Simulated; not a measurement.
# GaAsCl: the cost of one run

Program: an electronic-structure code. Level of theory: DFT PBE+D3(BJ), scalar-relativistic, plane waves, PAW. These are calculated values, not measurements.

8 further runs of the same task are left out: 2 that didn't finish, 6 set aside as unsound or not needed.

### 1 The system as given

The structure is trigonal, space group P3m1 (No. 156). The conventional cell has a = 4.024 Å, b = 4.024 Å, c = 28.000 Å, α = 90.00°, β = 90.00°, γ = 120.00°. Around Ga (site symmetry 3m) lie 3 As at 2.40 Å. As (site symmetry 3m) is surrounded by 3 Ga at 2.40 Å.

Coordinates:

```cif
data_structure
_symmetry_space_group_name_H-M 'P3m1'
_symmetry_Int_Tables_number 156
_cell_length_a 4.0237
_cell_length_b 4.0237
_cell_length_c 28.0000
_cell_angle_alpha 90.000
_cell_angle_beta 90.000
_cell_angle_gamma 120.000
_cell_volume 392.59
loop_
_atom_site_label
_atom_site_type_symbol
_atom_site_symmetry_multiplicity
_atom_site_Wyckoff_symbol
_atom_site_fract_x
_atom_site_fract_y
_atom_site_fract_z
_atom_site_occupancy
Ga1 Ga 1 b 0.33333 0.66667 0.51049 1
As1 As 1 c 0.66667 0.33333 0.48951 1
```

This sheet was relaxed beforehand with the same method; its gap on the mesh is 1.23 eV.

### 3 The grid

Atoms count from 1 in the order of the input.

Cl is moved over the surface cell; relaxed at each place: the height of the adsorbate's atoms; substrate rigid; the origin of the map has the adsorbate above Ga1.

- position of Cl3 along the first surface vector, from above Ga1: 9 values from 0.000 to 0.889, periodic
- position of Cl3 along the second surface vector, from above Ga1: 9 values from 0.000 to 0.889, periodic

Relaxed at each point: the height of the adsorbate's atoms; substrate rigid. Points are written as (first, second).

The two vectors of the plane (Å): (4.024, 0.000, 0.000); (-2.012, 3.485, 0.000).

(The set-up runs are not shown.)

### 4 Point (4/9, 2/9) of the map's two axes

input.yaml

```yaml
crystal:
  lattice:
    - [4.0237047074, 0.0, 0.0]
    - [-2.0118523537, 3.4846304939, 0.0]
    - [0.0, 0.0, 16.0874965015]
  atoms:
    - { symbol: Ga, position: [0.3333333333, 0.6666666667, 0.2851591297] }
    - { symbol: As, position: [0.6666666667, 0.3333333333, 0.2486403027] }
    - { symbol: Cl, position: [0.7777777778, 0.8888888889, 0.3948494706], spin: 1.0 }
basis:
  ecutwfc: 420
kpoints:
  mp_grid: { grid: [9, 9, 1] }
hamiltonian:
  xc: pbe
  dispersion: d3bj
scf:
  occupations: { method: gaussian, width: 0.05 }
output:
  forces: true
  eigenvalues: true
  populations: true
magnetization:
  spin_polarized: true
relax:
  adjacent_minimum: "off"
  f_tol: 0.025
  max_steps: 16
  constraints: [{ sites: [0, 1] }, { sites: [2], fix: xy }]
efield:
  axis: 3
  dipole_correction: true
  ramp_width: 0.04
```

Launch:

```
> dft run input.yaml --threads 1 --pin off --max-ram 3072MiB --backend cpu --events-out ev --progress --plain --runs-dir out
```

What time and memory should one allow on 1 thread of Intel Xeon Platinum 8259CL at 2.50GHz (Skylake/Cascade Lake), shared host?

About 79 s, with a peak of 0.63 GiB.
